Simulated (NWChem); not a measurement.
# the pair CuH2ClO···CH4, step by step

Aim: the energy (singlet CH6ClCuO, MP2/pcseg-1), then the energy (singlet CuH2ClO, MP2/pcseg-1), then the energy (singlet CH4, MP2/pcseg-1), then a single-point energy (singlet CuH2ClO, MP2/pcseg-1), then the energy (singlet CH4, MP2/pcseg-1) of CH6ClCuO and its partners. 

Program for the calculation: NWChem 7.3.0.

## (1) The molecule

CH6ClCuO has 10 atoms, charge 0, and is taken as a singlet. The two molecules were placed rigidly side by side, at 0.85 times their contact distance; the pair isn't optimised.

Bond lengths: O1–Cu2 1.957 Å, Cu2–Cl3 2.072 Å, O1–H4 0.962 Å, O1–H5 0.962 Å, C6–H7 1.090 Å, C6–H8 1.090 Å, C6–H9 1.090 Å, C6–H10 1.090 Å. Angles: O1–Cu2–Cl3 179.4°, Cu2–O1–H4 115.2°, Cu2–O1–H5 115.2°, H4–O1–H5 107.1°, H7–C6–H8 109.5°, H7–C6–H9 109.5°, H7–C6–H10 109.5°, H8–C6–H9 109.5°, H8–C6–H10 109.5°, H9–C6–H10 109.5°.

## (2) The energy at MP2/pcseg-1 (run 1)

job.nw reads:

```
start job
title "CH6ClCuO mp2"
memory stack 880 mb heap 220 mb global 1100 mb
geometry units atomic noautosym nocenter noautoz
  O     -1.24967589     1.38259922    -0.65894750
  Cu     1.32961130    -0.77301137     0.88136826
  Cl     4.04514774    -3.08868176     2.49103698
  H     -2.96724796     0.95211961    -0.24396364
  H     -1.15783520     1.52697430    -2.46949410
  C     -0.03531898     1.58098267    -7.48820984
  H      1.87273749     1.21698362    -6.80488488
  H     -1.39425883     0.62861740    -6.26912862
  H     -0.22276092     0.87033226    -9.41178096
  H     -0.39665351     3.60799740    -7.46715830
end
basis spherical bse
  O library pcseg-1
  Cu library pcseg-1
  Cl library pcseg-1
  H library pcseg-1
  C library pcseg-1
end
scf
  thresh 1e-08
  maxiter 80
  print low
end
mp2
  freeze core 12
  tight
end
task mp2 energy
```

Run with:

```
$ nwchem job.nw > job.out
```

The program printed:

```text
[...]
  functions       =   107
[...]
  wavefunction    = RHF
[...]
         Total SCF energy =  -2214.447329678334
      One-electron energy =  -3698.511606805145
      Two-electron energy =   1176.693645825259
 Nuclear repulsion energy =    307.370631301551
        Time for solution =     42.2s
[...]
          Total MP2 energy         -2215.339060047214
[...]
```

Run time: 50 s. Hardware: 1 thread of Intel Xeon Platinum 8488C (Sapphire Rapids), shared host; peak memory 0.42 GiB.

## (3) CuH2ClO: a single-point energy at MP2/pcseg-1 (run 2)

clcuh2o.nw reads:

```
start clcuh2o
title "ClCuH2O energy"
memory 2200 mb

geometry units atomic noautosym nocenter noautoz
 O   -1.24967589   1.38259922  -0.65894750
 Cu   1.32961130  -0.77301137   0.88136826
 Cl   4.04514774  -3.08868176   2.49103698
 H   -2.96724796   0.95211961  -0.24396364
 H   -1.15783520   1.52697430  -2.46949410
end

basis spherical bse
 * library pcseg-1
end

scf
 thresh 1e-08
 maxiter 80
 noprint "final vectors analysis"
end

mp2
 freeze core 11
 tight
end

task mp2 energy
```

Run with:

```
$ nwchem clcuh2o.nw > clcuh2o.out
```

The program printed:

```text
[...]
  functions       =    73
[...]
  wavefunction    = RHF
[...]
         Total SCF energy =  -2174.258949976109
      One-electron energy =  -3494.894825270124
      Two-electron energy =   1088.810116826231
 Nuclear repulsion energy =    231.825758467784
        Time for solution =     27.6s
[...]
          Total MP2 energy         -2174.988603525749
[...]
```

Wall time 32 s (1 thread of Intel Xeon Platinum 8488C (Sapphire Rapids), shared host); peak memory 0.17 GiB.

## (4) CH4: the energy at MP2/pcseg-1 (run 3)

ch4.nw reads:

```
start ch4
title "CH4"
memory total 2200 mb

geometry units atomic noautosym nocenter noautoz
  C  -0.03531898  1.58098267 -7.48820984
  H   1.87273749  1.21698362 -6.80488488
  H  -1.39425883  0.62861740 -6.26912862
  H  -0.22276092  0.87033226 -9.41178096
  H  -0.39665351  3.60799740 -7.46715830
end

basis "ao basis" spherical bse
  * library pcseg-1
end

scf
  thresh 1e-08
  maxiter 80
  print low
end

mp2
  freeze core 1
  tight
end

task mp2 energy
```

Run with:

```
$ nwchem ch4.nw > ch4.out
```

The program printed:

```text
[...]
  functions       =    34
[...]
  wavefunction    = RHF
[...]
         Total SCF energy =    -40.187815975734
      One-electron energy =    -79.688347459896
      Two-electron energy =     26.060759943000
 Nuclear repulsion energy =     13.439771541162
        Time for solution =      0.6s
[...]
          Total MP2 energy           -40.348322036799
[...]
```

It took 1.4 s on 1 thread of Intel Xeon Platinum 8488C (Sapphire Rapids), shared host; peak memory 0.1 GiB.

## (5) CuH2ClO among ghost functions: the energy at MP2/pcseg-1 (with ghost functions) (run 4)

input.nw reads:

```
start input
memory stack 880 mb heap 220 mb global 1100 mb
charge 0

geometry units angstrom noautosym nocenter noautoz
O       -0.661300       0.731640      -0.348700
Cu       0.703600      -0.409060       0.466400
Cl       2.140600      -1.634460       1.318200
H       -1.570200       0.503840      -0.129100
H       -0.612700       0.808040      -1.306800
bqC     -0.018690     0.836620    -3.962590
bqH      0.991010     0.644000    -3.600990
bqH     -0.737810     0.332650    -3.317480
bqH     -0.117880     0.460560    -4.980500
bqH     -0.209900     1.909270    -3.951450
end

basis spherical bse
O library pcseg-1
Cu library pcseg-1
Cl library pcseg-1
H library pcseg-1
bqC library C pcseg-1
bqH library H pcseg-1
end

scf
thresh 1e-08
maxiter 80
print low
end

mp2
freeze core 11
tight
end

task mp2
```

Run with:

```
$ nwchem input.nw > input.out
```

The program printed:

```text
[...]
  functions       =   107
[...]
  wavefunction    = RHF
[...]
         Total SCF energy =  -2174.259432547467
      One-electron energy =  -3494.888265083191
      Two-electron energy =   1088.803057385376
 Nuclear repulsion energy =    231.825775150348
        Time for solution =     41.4s
[...]
          Total MP2 energy         -2174.989598717266
[...]
```

It took 50 s on 1 thread of Intel Xeon Platinum 8488C (Sapphire Rapids), shared host; peak memory 0.38 GiB.

## (6) CH4 among ghost functions: the energy at MP2/pcseg-1 (with ghost functions) (run 5)

input.nw reads:

```
start input
memory 2200 mb

geometry units angstrom noautosym nocenter noautoz
C     -0.018690     0.836620    -3.962590
H      0.991010     0.644000    -3.600990
H     -0.737810     0.332650    -3.317480
H     -0.117880     0.460560    -4.980500
H     -0.209900     1.909270    -3.951450
bqO     -0.661300     0.731640    -0.348700
bqCu     0.703600    -0.409060     0.466400
bqCl     2.140600    -1.634460     1.318200
bqH     -1.570200     0.503840    -0.129100
bqH     -0.612700     0.808040    -1.306800
end

basis spherical bse
C library pcseg-1
H library pcseg-1
bqO library O pcseg-1
bqCu library Cu pcseg-1
bqCl library Cl pcseg-1
bqH library H pcseg-1
end

scf
thresh 1e-08
maxiter 80
print low
end

mp2
freeze core 1
tight
end

task mp2 energy
```

Run with:

```
$ nwchem input.nw > input.out
```

The program printed:

```text
[...]
  functions       =   107
[...]
  wavefunction    = RHF
[...]
         Total SCF energy =    -40.187929599887
      One-electron energy =    -79.689363586654
      Two-electron energy =     26.061661475730
 Nuclear repulsion energy =     13.439772511037
        Time for solution =     13.4s
[...]
          Total MP2 energy           -40.348652643347
[...]
```

Run time: 20 s. Hardware: 1 thread of Intel Xeon Platinum 8488C (Sapphire Rapids), shared host; peak memory 0.18 GiB.

## (7) Outcome

| quantity | value |
| --- | --- |
| run 1, MP2/pcseg-1: total energy | -2215.33906 Eh |
| run 1, MP2/pcseg-1: correlation energy (12 core orbitals frozen) | -891.7 mEh |
| CuH2ClO: total energy | -2174.98860 Eh |
| CuH2ClO: correlation energy (11 core orbitals frozen) | -729.7 mEh |
| CH4: total energy | -40.34832 Eh |
| CH4: correlation energy (1 core orbital frozen) | -160.5 mEh |
| CuH2ClO among ghost functions: total energy | -2174.98960 Eh |
| CuH2ClO among ghost functions: correlation energy (11 core orbitals frozen) | -730.2 mEh |
| CH4 among ghost functions: total energy | -40.34865 Eh |
| CH4 among ghost functions: correlation energy (1 core orbital frozen) | -160.7 mEh |
| interaction energy of the rigid parts CuH2ClO and CH4 (parts in their own basis; closest atoms 2.07 Å apart) | -0.058 eV |
| interaction energy of the rigid parts CuH2ClO and CH4 (parts in the whole basis, counterpoise; closest atoms 2.07 Å apart) | -0.022 eV |

The interaction energy of the rigid parts CuH2ClO and CH4 (parts in their own basis; closest atoms 2.07 Å apart) is −0.06 eV (−5.6 kJ/mol): the parts attract. Without counterpoise this holds the superposition error of the basis. The interaction energy of the rigid parts CuH2ClO and CH4 (parts in the whole basis, counterpoise; closest atoms 2.07 Å apart) is −0.02 eV (−2.1 kJ/mol): the parts attract. The basis-set superposition error is 3.5 kJ/mol. Mulliken charges (CuH2ClO) run from -0.62 on Cl3 to +0.54 on Cu2; they depend strongly on the basis.
